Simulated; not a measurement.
# Monolayer VSeS (1T type, a generated structure): what a tunnelling microscope would see, part 2 of 3

The task: relax monolayer VSeS (1T type, a generated structure) and compute the vacuum tail of its states by energy, as an STM tip samples it.

DFT PBE+D3(BJ), scalar-relativistic, plane waves, PAW.

**4. Relaxing the atoms**

File input.yaml:

```yaml
crystal:
  lattice:
    - [3.2281089944, 0.0, 0.0]
    - [-1.6140544972, 2.7956243953, 0.0]
    - [0.0, 0.0, 21.0517498511]
  atoms:
    - { symbol: V, position: [0.0, 0.0, 0.5057787129], spin: 0.67 }
    - { symbol: S, position: [0.3333333333, 0.6666666667, 0.5724820947] }
    - { symbol: Se, position: [0.6666666667, 0.3333333333, 0.4275179053] }
basis:
  ecutwfc: 420.0
  fft_grid_basis: typed
kpoints:
  mp_grid: { grid: [9, 9, 1] }
hamiltonian:
  xc: pbe
  dispersion: d3bj
  pseudopotentials: { kind: paw }
scf:
  occupations: { method: gaussian, width: 0.05 }
output:
  forces: true
  eigenvalues: true
  populations: true
efield:
  axis: 3
  dipole_correction: true
  ramp_width: 0.04
magnetization:
  spin_polarized: true
relax:
  adjacent_minimum: "off"
  f_tol: 0.04
  max_steps: 40
```

Started as:

```sh
$ dft run input.yaml --threads 1 --pin off --max-ram 2211MiB --backend cpu --events-out ev --progress --plain --runs-dir out
```

What it wrote:

```text
Warning: RAYON_NUM_THREADS=1 ignored (pool sized by the plan → 1); use --threads N
Engine: dft, aarch64-unknown-linux-gnu
Pseudopotentials: kind: paw
Pseudopotential: V, paw, valence charge 13, recommended cutoff 420 eV (normal), V.paw
Pseudopotential: S, paw, valence charge 6, recommended cutoff 420 eV (normal), S.paw
Pseudopotential: Se, paw, valence charge 16, recommended cutoff 420 eV (normal), Se.paw
Functional definition: PBE
  parameter kappa = 0.804
  parameter beta = 0.06672455060314922
  exchange = pbe_x(kappa = kappa, mu = beta*pi^2/3)
  correlation = pbe_c(beta = beta)
Crystal: 3 atoms, lattice volume = 189.983 Å³
Basis set: ecut = 420 eV, 3755 PW (Γ), exchange–correlation on 48×48×288 points (8 copies of the dense FFT grid, shifted against one another)
Bands: 22, of which v1, the nominal top of the filled ones, is band 18 counted from 1 (17 counted from 0)
Symmetry: 6 space group operations
k-points: 12 of 81 (time reversal used)
Non-local potential: V, projectors of the file, l = 0: 3, l = 1: 2, l = 2: 3, l = 3: 1
Non-local potential: S, projectors of the file, l = 0: 2, l = 1: 2, l = 2: 2
Non-local potential: Se, projectors of the file, l = 0: 2, l = 1: 2, l = 2: 3, l = 3: 1
PAW form: soft (Blöchl's): semilocal exchange-correlation on the pseudo side does not see the compensation charge
PAW one-centre angular grid: V, 590 points (default); XC on 64 Gauss nodes
PAW one-centre angular grid: S, 110 points (default); XC on 64 Gauss nodes
PAW one-centre angular grid: Se, 590 points (default); XC on 64 Gauss nodes
Initial density: superposition of atomic densities (neutral atoms: chi_scale 0, normalization atom)
Starting moments: Σ|m| = 0.67 μB on 1 of 3 sites
Initial wavefunctions: pseudopotential atomic-orbital guess
Functional: x = pbe(κ = 0.804, μ = 0.2195149727645171), c = pbe(β = 0.06672455060314922)
SCF iter   1: F=—  HF=-9287.717582 eV  |F-HF|=—  |Δ(HF+E_count)|=         —  Δρ=1.75e-2 (↑1.75e-2 ↓1.45e-2)  dr2=2.53e0  dr2_m=1.71e-2  M=0.509 μB ∫|m|=0.632 μB  β_m=1.00  ethr=3.10e-3  p=-0.000 e·Å  D=-1.84e-6 V/Å  ΔV_dip=0.00 eV  dr2_dipole=7.94e-2  V_vac-E_F(+/−)=6.34/6.34 eV  ⟨swp⟩=9.4  Hψ=3051  notcnv=0
Mixer restart at iter 1: flushing history
efield: sawtooth ramp at fractional position 0.9800 (placed from the atoms, in the widest stretch of the axis that holds none; the zero of the levels goes with the place), width 0.0400; the density the first Hamiltonian is built on has a dipole p = -0.000 e·Å; the dipole correction subtracts the counter field D = -1.84e-6 V/Å, which shifts the + side's vacuum level by +0.00 eV against the − side's; the planar-averaged density in the ramp window peaks in size at 7.5e-6 e/Å³
preconditioner: auto → none  [insulator: Δε(μ)=0.065 eV  Ē_g=7.824 eV  σ=0.050 eV  W_gap=0.57  n_scr=12 (ndim 8)  ℏωp=11.1 eV  f_vac=0.677  D(μ)=2.03/eV (n_scr^D=8)  ε∞_Penn≈3.0]
SCF iter   2: F=—  HF=-9286.742813 eV  |F-HF|=—  |Δ(HF+E_count)|=   9.75e-1  Δρ=7.55e-3 (↑7.55e-3 ↓7.39e-3)  dr2=2.27e0  dr2_m=8.28e-3  M=0.623 μB ∫|m|=0.725 μB  β_m=1.00  ethr=3.10e-3  p=-0.123 e·Å  D=-1.17e-1 V/Å  ΔV_dip=2.46 eV  dr2_dipole=5.32e-1  V_vac-E_F(+/−)=6.89/4.43 eV  ⟨swp⟩=3.0  Hψ=1174  notcnv=0  defer=7  κ⁻¹=1.0e0(r=1)
density mixer auto → broyden: gapped, with few screened modes (density of states about μ 1.27 of a free-electron gas's, 12 screened modes)
SCF iter   3: F=—  HF=-9286.666509 eV  |F-HF|=—  |Δ(HF+E_count)|=   7.63e-2  Δρ=6.02e-3 (↑6.02e-3 ↓5.82e-3)  dr2=1.26e0  dr2_m=9.95e-4  M=0.568 μB ∫|m|=0.706 μB  β_m=1.00  ethr=3.10e-3  p=0.032 e·Å  D=3.03e-2 V/Å  ΔV_dip=-0.64 eV  dr2_dipole=2.64e-1  V_vac-E_F(+/−)=5.16/5.80 eV  ⟨swp⟩=2.7  Hψ=824  notcnv=0  defer=7  κ⁻¹=8.2e-2(r=2)
SCF iter   4: F=—  HF=-9286.684988 eV  |F-HF|=—  |Δ(HF+E_count)|=   1.85e-2  Δρ=3.35e-3 (↑3.32e-3 ↓3.35e-3)  dr2=5.21e-2  dr2_m=3.97e-5  M=0.591 μB ∫|m|=0.725 μB  β_m=1.00  ethr=3.10e-3  p=-0.031 e·Å  D=-2.99e-2 V/Å  ΔV_dip=0.63 eV  dr2_dipole=1.82e-4  V_vac-E_F(+/−)=5.49/4.86 eV  ⟨swp⟩=2.0  Hψ=821  notcnv=0  defer=6  κ⁻¹=8.3e-3(r=3)
SCF iter   5: F=—  HF=-9286.723753 eV  |F-HF|=—  |Δ(HF+E_count)|=         —  Δρ=3.17e-3 (↑3.17e-3 ↓2.15e-3)  dr2=4.51e-2  dr2_m=1.88e-3  M=0.637 μB ∫|m|=0.786 μB  β_m=1.00  ethr=1.49e-4  p=-0.029 e·Å  D=-2.73e-2 V/Å  ΔV_dip=0.57 eV  dr2_dipole=5.01e-9  V_vac-E_F(+/−)=5.48/4.90 eV  ⟨swp⟩=2.0  Hψ=719  notcnv=0  defer=6  κ⁻¹=8.3e-3(r=3)
SCF iter   6: F=—  HF=-9286.788115 eV  |F-HF|=—  |Δ(HF+E_count)|=   6.44e-2  Δρ=1.71e-3 (↑1.71e-3 ↓1.19e-3)  dr2=1.66e-2  dr2_m=3.44e-4  M=0.650 μB ∫|m|=0.814 μB  β_m=1.00  ethr=1.29e-4  p=-0.028 e·Å  D=-2.66e-2 V/Å  ΔV_dip=0.56 eV  dr2_dipole=8.06e-9  V_vac-E_F(+/−)=5.42/4.86 eV  ⟨swp⟩=2.1  Hψ=770  notcnv=0  defer=6  κ⁻¹=2.4e-4(r=4)
SCF iter   7: F=—  HF=-9286.829981 eV  |F-HF|=—  |Δ(HF+E_count)|=   4.19e-2  Δρ=4.21e-4 (↑3.09e-4 ↓4.21e-4)  dr2=1.26e-3  dr2_m=3.98e-5  M=0.654 μB ∫|m|=0.832 μB  β_m=1.00  ethr=4.76e-5  p=-0.027 e·Å  D=-2.59e-2 V/Å  ΔV_dip=0.55 eV  dr2_dipole=2.48e-6  V_vac-E_F(+/−)=5.36/4.81 eV  ⟨swp⟩=2.0  Hψ=894  notcnv=0  defer=6  κ⁻¹=3.5e-6(r=5)
SCF iter   8: F=—  HF=-9286.834346 eV  |F-HF|=—  |Δ(HF+E_count)|=   4.36e-3  Δρ=1.90e-4 (↑1.90e-4 ↓1.80e-4)  dr2=3.45e-4  dr2_m=5.81e-6  M=0.647 μB ∫|m|=0.813 μB  β_m=1.00  ethr=3.61e-6  p=-0.027 e·Å  D=-2.59e-2 V/Å  ΔV_dip=0.55 eV  dr2_dipole=1.81e-8  V_vac-E_F(+/−)=5.36/4.82 eV  ⟨swp⟩=2.4  Hψ=899  notcnv=0  defer=6  κ⁻¹=8.9e-7(r=6)
SCF iter   9: F=—  HF=-9286.835169 eV  |F-HF|=—  |Δ(HF+E_count)|=   8.24e-4  Δρ=7.38e-5 (↑6.14e-5 ↓7.38e-5)  dr2=2.21e-5  dr2_m=2.99e-6  M=0.646 μB ∫|m|=0.806 μB  β_m=1.00  ethr=9.86e-7  p=-0.027 e·Å  D=-2.58e-2 V/Å  ΔV_dip=0.54 eV  dr2_dipole=1.39e-7  V_vac-E_F(+/−)=5.36/4.82 eV  ⟨swp⟩=2.1  Hψ=772  notcnv=0  defer=7  κ⁻¹=4.4e-7(r=7)
SCF iter  10: F=—  HF=-9286.835270 eV  |F-HF|=—  |Δ(HF+E_count)|=   1.01e-4  Δρ=2.60e-5 (↑2.60e-5 ↓2.23e-5)  dr2=2.69e-6  dr2_m=1.67e-7  M=0.645 μB ∫|m|=0.803 μB  β_m=1.00  ethr=6.32e-8  p=-0.027 e·Å  D=-2.58e-2 V/Å  ΔV_dip=0.54 eV  dr2_dipole=2.26e-9  V_vac-E_F(+/−)=5.36/4.82 eV  ⟨swp⟩=2.9  Hψ=900  notcnv=0  defer=7  κ⁻¹=8.8e-8(r=8)
SCF iter  11: F=—  HF=-9286.835277 eV  |F-HF|=—  |Δ(HF+E_count)|=   6.71e-6  Δρ=9.81e-5 (↑9.81e-5 ↓2.50e-5)  dr2=2.03e-5  dr2_m=6.18e-6  M=0.646 μB ∫|m|=0.806 μB  β_m=1.00  ethr=7.70e-9  p=-0.027 e·Å  D=-2.58e-2 V/Å  ΔV_dip=0.54 eV  dr2_dipole=2.73e-8  V_vac-E_F(+/−)=5.36/4.82 eV  ⟨swp⟩=5.0  Hψ=2247  notcnv=0  κ⁻¹=8.5e-9(r=8)
SCF iter  12: F=—  HF=-9286.835273 eV  |F-HF|=—  |Δ(HF+E_count)|=   4.11e-6  Δρ=2.11e-5 (↑2.11e-5 ↓1.11e-5)  dr2=2.07e-6  dr2_m=1.53e-7  M=0.646 μB ∫|m|=0.808 μB  β_m=1.00  ethr=7.70e-9  p=-0.027 e·Å  D=-2.58e-2 V/Å  ΔV_dip=0.54 eV  dr2_dipole=2.12e-10  V_vac-E_F(+/−)=5.36/4.82 eV  ⟨swp⟩=4.3  Hψ=1779  notcnv=0  κ⁻¹=9.5e-8(r=8)
SCF iter  13: F=—  HF=-9286.835280 eV  |F-HF|=—  |Δ(HF+E_count)|=   7.30e-6  Δρ=2.67e-5 (↑2.67e-5 ↓6.58e-6)  dr2=2.06e-6  dr2_m=4.31e-7  M=0.647 μB ∫|m|=0.809 μB  β_m=1.00  ethr=5.92e-9  p=-0.027 e·Å  D=-2.58e-2 V/Å  ΔV_dip=0.54 eV  dr2_dipole=2.39e-9  V_vac-E_F(+/−)=5.36/4.82 eV  ⟨swp⟩=2.9  Hψ=1999  notcnv=0  κ⁻¹=1.1e-6(r=8)
SCF iter  14: F=-9286.835281 eV  HF=-9286.835280 eV  |F-HF|=2.03e-7  |Δ(HF+E_count)|=   2.65e-7  Δρ=1.05e-5 (↑8.68e-6 ↓1.05e-5)  dr2=1.97e-8  dr2_m=1.59e-7  M=0.647 μB ∫|m|=0.809 μB  ethr=5.87e-9  p=-0.027 e·Å  D=-2.58e-2 V/Å  ΔV_dip=0.54 eV  dr2_dipole=6.52e-11  V_vac-E_F(+/−)=5.36/4.82 eV  ⟨swp⟩=3.0  Hψ=1331  notcnv=0
SCF 1 converged in 14 iterations: F = -9286.835281 eV  dr2 = 1.97e-8
relax step   1: F+E_penalty+E_count = -9286.83528067 eV  Δ(F+E_penalty+E_count) = +0.000e0 eV  max|allowed force component| = 3.738e-2 eV/Å  Δτ_max = 0.0000 Å  (14 SCF iters, dr2 threshold 4.00e-5 eV, accepted)
Initial density: handed on by an earlier stage of this run
Starting moments: Σ|m| = 0.67 μB on 1 of 3 sites; this step starts from the density that it was given
Initial wavefunctions: those handed on with the density
iter 1 solved again at ethr=5.03e-11 eV; its pass at ethr=3.10e-3 eV (dr2=1.76e-8 eV) is discarded
SCF iter   1: F=—  HF=-9286.835281 eV  |F-HF|=—  |Δ(HF+E_count)|=         —  Δρ=3.93e-6 (↑3.93e-6 ↓2.34e-6)  dr2=1.72e-8  dr2_m=1.52e-8  M=0.647 μB ∫|m|=0.809 μB  β_m=1.00  ethr=5.03e-11  p=-0.027 e·Å  D=-2.58e-2 V/Å  ΔV_dip=0.54 eV  dr2_dipole=1.20e-9  V_vac-E_F(+/−)=5.36/4.82 eV  ⟨swp⟩=1.8  Hψ=1683  notcnv=0
efield: sawtooth ramp at fractional position 0.9800 (handed on by an earlier solve), width 0.0400; the density the first Hamiltonian is built on has a dipole p = -0.027 e·Å; the dipole correction subtracts the counter field D = -2.58e-2 V/Å, which shifts the + side's vacuum level by +0.54 eV against the − side's; the planar-averaged density in the ramp window peaks in size at 7.1e-6 e/Å³
preconditioner: auto → none  [insulator: Δε(μ)=0.074 eV  Ē_g=7.171 eV  σ=0.050 eV  W_gap=0.62  n_scr=12 (ndim 8)  ℏωp=11.1 eV  f_vac=0.686  D(μ)=1.24/eV (n_scr^D=6)  ε∞_Penn≈3.4]
SCF iter   2: F=—  HF=-9286.835281 eV  |F-HF|=—  |Δ(HF+E_count)|=   2.05e-8  Δρ=3.00e-6 (↑2.76e-6 ↓3.00e-6)  dr2=3.76e-8  dr2_m=1.33e-8  M=0.647 μB ∫|m|=0.809 μB  β_m=1.00  ethr=4.92e-11  p=-0.027 e·Å  D=-2.58e-2 V/Å  ΔV_dip=0.54 eV  dr2_dipole=9.50e-9  V_vac-E_F(+/−)=5.36/4.82 eV  ⟨swp⟩=2.0  Hψ=950  notcnv=0  κ⁻¹=1.0e0(r=1)
density mixer auto → broyden: gapped, with few screened modes (density of states about μ 1.21 of a free-electron gas's, 12 screened modes)
SCF iter   3: F=—  HF=-9286.835281 eV  |F-HF|=—  |Δ(HF+E_count)|=   1.35e-9  Δρ=2.62e-6 (↑2.55e-6 ↓2.62e-6)  dr2=4.97e-9  dr2_m=1.11e-8  M=0.647 μB ∫|m|=0.809 μB  β_m=1.00  ethr=4.92e-11  p=-0.027 e·Å  D=-2.58e-2 V/Å  ΔV_dip=0.54 eV  dr2_dipole=1.04e-9  V_vac-E_F(+/−)=5.36/4.82 eV  ⟨swp⟩=2.0  Hψ=630  notcnv=0  κ⁻¹=3.7e-2(r=2)
SCF iter   4: F=—  HF=-9286.835281 eV  |F-HF|=—  |Δ(HF+E_count)|=   1.13e-8  Δρ=2.30e-6 (↑2.06e-6 ↓2.30e-6)  dr2=9.74e-10  dr2_m=8.13e-9  M=0.647 μB ∫|m|=0.809 μB  β_m=1.00  ethr=1.42e-11  p=-0.027 e·Å  D=-2.58e-2 V/Å  ΔV_dip=0.54 eV  dr2_dipole=1.19e-10  V_vac-E_F(+/−)=5.36/4.82 eV  ⟨swp⟩=2.0  Hψ=947  notcnv=0  κ⁻¹=3.3e-3(r=3)
iter 5 did not close the SCF: its close was put off for a magnetic moment that had not settled (scf_convergence_deferred on its scf_iter line)
SCF iter   5: F=-9286.835281 eV  HF=-9286.835281 eV  |F-HF|=1.70e-8  |Δ(HF+E_count)|=   5.12e-9  Δρ=4.16e-6 (↑4.16e-6 ↓1.11e-6)  dr2=4.04e-8  dr2_m=1.14e-8  M=0.647 μB ∫|m|=0.808 μB  β_m=1.00  ethr=2.78e-12  p=-0.027 e·Å  D=-2.58e-2 V/Å  ΔV_dip=0.54 eV  dr2_dipole=3.84e-11  V_vac-E_F(+/−)=5.36/4.82 eV  ⟨swp⟩=1.0  Hψ=1763  notcnv=0  κ⁻¹=1.0e-3(r=4)
iter 6 did not close the SCF: its close was put off for a magnetic moment that had not settled (scf_convergence_deferred on its scf_iter line)
SCF iter   6: F=-9286.835281 eV  HF=-9286.835281 eV  |F-HF|=3.32e-8  |Δ(HF+E_count)|=   1.93e-8  Δρ=2.36e-6 (↑2.36e-6 ↓8.08e-7)  dr2=3.69e-8  dr2_m=1.15e-9  M=0.647 μB ∫|m|=0.808 μB  β_m=1.00  ethr=2.78e-12  p=-0.027 e·Å  D=-2.58e-2 V/Å  ΔV_dip=0.54 eV  dr2_dipole=1.55e-10  V_vac-E_F(+/−)=5.36/4.82 eV  ⟨swp⟩=1.0  Hψ=1574  notcnv=0  κ⁻¹=1.9e-4(r=5)
SCF iter   7: F=-9286.835281 eV  HF=-9286.835281 eV  |F-HF|=3.17e-8  |Δ(HF+E_count)|=   1.02e-9  Δρ=1.52e-6 (↑1.52e-6 ↓1.49e-6)  dr2=3.38e-8  dr2_m=4.00e-12  M=0.647 μB ∫|m|=0.808 μB  ethr=2.78e-12  p=-0.027 e·Å  D=-2.58e-2 V/Å  ΔV_dip=0.54 eV  dr2_dipole=1.43e-10  V_vac-E_F(+/−)=5.36/4.82 eV  ⟨swp⟩=1.0  Hψ=1576  notcnv=0
SCF 2 converged in 7 iterations: F = -9286.835281 eV  dr2 = 3.38e-8
relax step   2: F+E_penalty+E_count = -9286.83528067 eV  Δ(F+E_penalty+E_count) = +2.101e-9 eV  max|allowed force component| = 3.739e-2 eV/Å  Δτ_max = 0.0000 Å  (7 SCF iters, accepted)
SCF converged after 7 iterations
Stability not checked: this state was not tested for a lower state beside it, because the mixer in use, unlike msr1, does not test its closes by its own steps (another_mixer; see scf.mixing.algorithm and scf.lower_state_search)
Magnetization: 0.6466 μB (17.8233 up, 17.1767 down)
Absolute magnetization: 0.8062 μB (∫|ρ↑−ρ↓|, with the PAW one-centre terms)
Spin contamination: 0.0187 ħ² per cell (⟨S²⟩ above its minimum at these occupations)
Per-site moments (μB) at R_I (Å): [(0.5630117007055582, 0.962584861394679), (-0.0042035315828403705, 0.962584861394679), (-0.03824034688615977, 1.0261145898281376)]
Free energy (F): -9286.835281 eV
Harris-Foulkes:  -9286.835281 eV  (|F-HF|=3.17e-8)
Internal energy: -9286.833725 eV  (E = F + TS)
E sigma→0 (E₀):  -9286.834503 eV
Entropy (-TS):   -0.001556 eV (-0.519 meV/atom)
Fermi energy:    -0.613800 eV
Dipole field:    D = -0.025790 V/Å  (p = -0.027077 e·Å, saw-weighted, corrected)
Work function:   Φ+ = 5.3588 eV   Φ− = 4.8159 eV
Levels:          The Fermi level and band energies are counted from a zero that moves with the ramp; work functions are not
--- Per-component energies (eV) ---
  E_band       = -953.907651
  E_kinetic    = 562.088108
  E_local      = -30797.095715  (includes V_loc(G=0)·N_el)
  E_nonlocal   = -613.282712
  E_hartree    = 15114.760208
  E_xc         = -332.277687
  E_vxc        = -351.650550  (∫ρ·V_xc dr)
  E_paw        = -3623.956442  (= ΣΔE_a)
  E_vpaw       = 16.879646  (= ΣTr[D̂ρ^β])
  E_aug_tail   = -0.000333  (compensation charges beyond the density's cutoff)
  E_efield     = 0.000349  (sawtooth field / dipole correction)
  E_vefield    = -0.352033  (∫n·V_field dr)
  E_ewald      = 10403.867351
  E_disp       = -0.936853  (pairwise vdW)
  E_smearing   = -0.001556  (= −TS)
  E_closure    = -0.000000  (closes the sum)
  Σ components = -9286.835281   (vs F -9286.835281, Δ=0.00e0)
--- Forces (eV/Å), atoms counted from 1 ---
  atom   1  V     -0.00000000     0.00000000    -0.03739374
  atom   2  S      0.00000000     0.00000000     0.02184723
  atom   3  Se    -0.00000000     0.00000000     0.01554382
  max |Σ_I F_I| component: 2.70e-6 eV/Å
--- Band table (eV; the first three rows and the last of 24) ---
  k-point 0 ↑: bands = ["-65.6909", "-48.4867", "-48.4867", "-48.4318", "-48.4318", "-48.4109", "-39.5145", "-39.5145", "-39.4827", "-15.3273", "-14.1372", "-6.2250", "-3.4013", "-3.4013", "-3.0351", "-1.0930", "-1.0930", "-0.8112", "0.1586", "0.1586", "2.6853", "2.6853"]
  k-point 1 ↑: bands = ["-65.6895", "-48.4867", "-48.4861", "-48.4320", "-48.4319", "-48.4106", "-39.5290", "-39.5179", "-39.4797", "-15.1498", "-14.0339", "-6.0264", "-4.0421", "-3.3567", "-2.5835", "-1.7586", "-1.3919", "-0.9422", "0.0814", "0.3311", "1.9966", "2.5257"]
  k-point 2 ↑: bands = ["-65.6858", "-48.4867", "-48.4845", "-48.4326", "-48.4321", "-48.4097", "-39.5658", "-39.5264", "-39.4722", "-14.6520", "-13.7533", "-5.4870", "-4.8224", "-3.5511", "-3.3190", "-2.3706", "-1.7696", "-1.1873", "0.0566", "0.3691", "1.5093", "2.3446"]
  k-point 11 ↓: bands = ["-65.0451", "-48.4944", "-48.4941", "-48.4397", "-48.4393", "-48.4125", "-38.9944", "-38.9917", "-38.7969", "-13.0529", "-12.8946", "-5.4711", "-5.4702", "-5.4166", "-4.1484", "-3.5313", "-3.4906", "0.4740", "0.5213", "0.5487", "1.9844", "2.2337"]
--- Relaxed structure (2 steps of the walk, 2 accepted, 0 SCFs on fresh bases) ---
  F+E_penalty+E_count = -9286.83528067 eV   max|allowed force component| = 3.739e-2 eV/Å
  atoms:
    - { symbol: V, position: [0.0, 0.0, 0.5057787128999999] }
    - { symbol: S, position: [0.33333333333333337, 0.6666666666666667, 0.5724820946999999] }
    - { symbol: Se, position: [0.6666666666666665, 0.33333333333333337, 0.42751790529999995] }
--- Löwdin populations: 3 sites ---
  site symbol       q [e]    m [muB]
     0      V     12.3737     0.7088
     1      S      6.2381    -0.0095
     2     Se     16.1853    -0.0620
  spilling = 0.005797 (of n_electrons = 35.000000)
```

Wall time 55 s (1 thread of Arm Neoverse N1, shared host); peak memory 0.46 GiB.

Relaxation path:

| step | E - E(step 1) (eV/cell) | largest force component (eV/Å) |
| --- | --- | --- |
| 1 | 0.0000 | 0.0374 |
| 2 | 0.0000 | 0.0374 |

Step 1 is the start.

From the log: work function 5.36 eV (top face), 4.82 eV (bottom face); dipole along +c -0.027 e·Å per cell.

(Continued in part 3 of 3.)
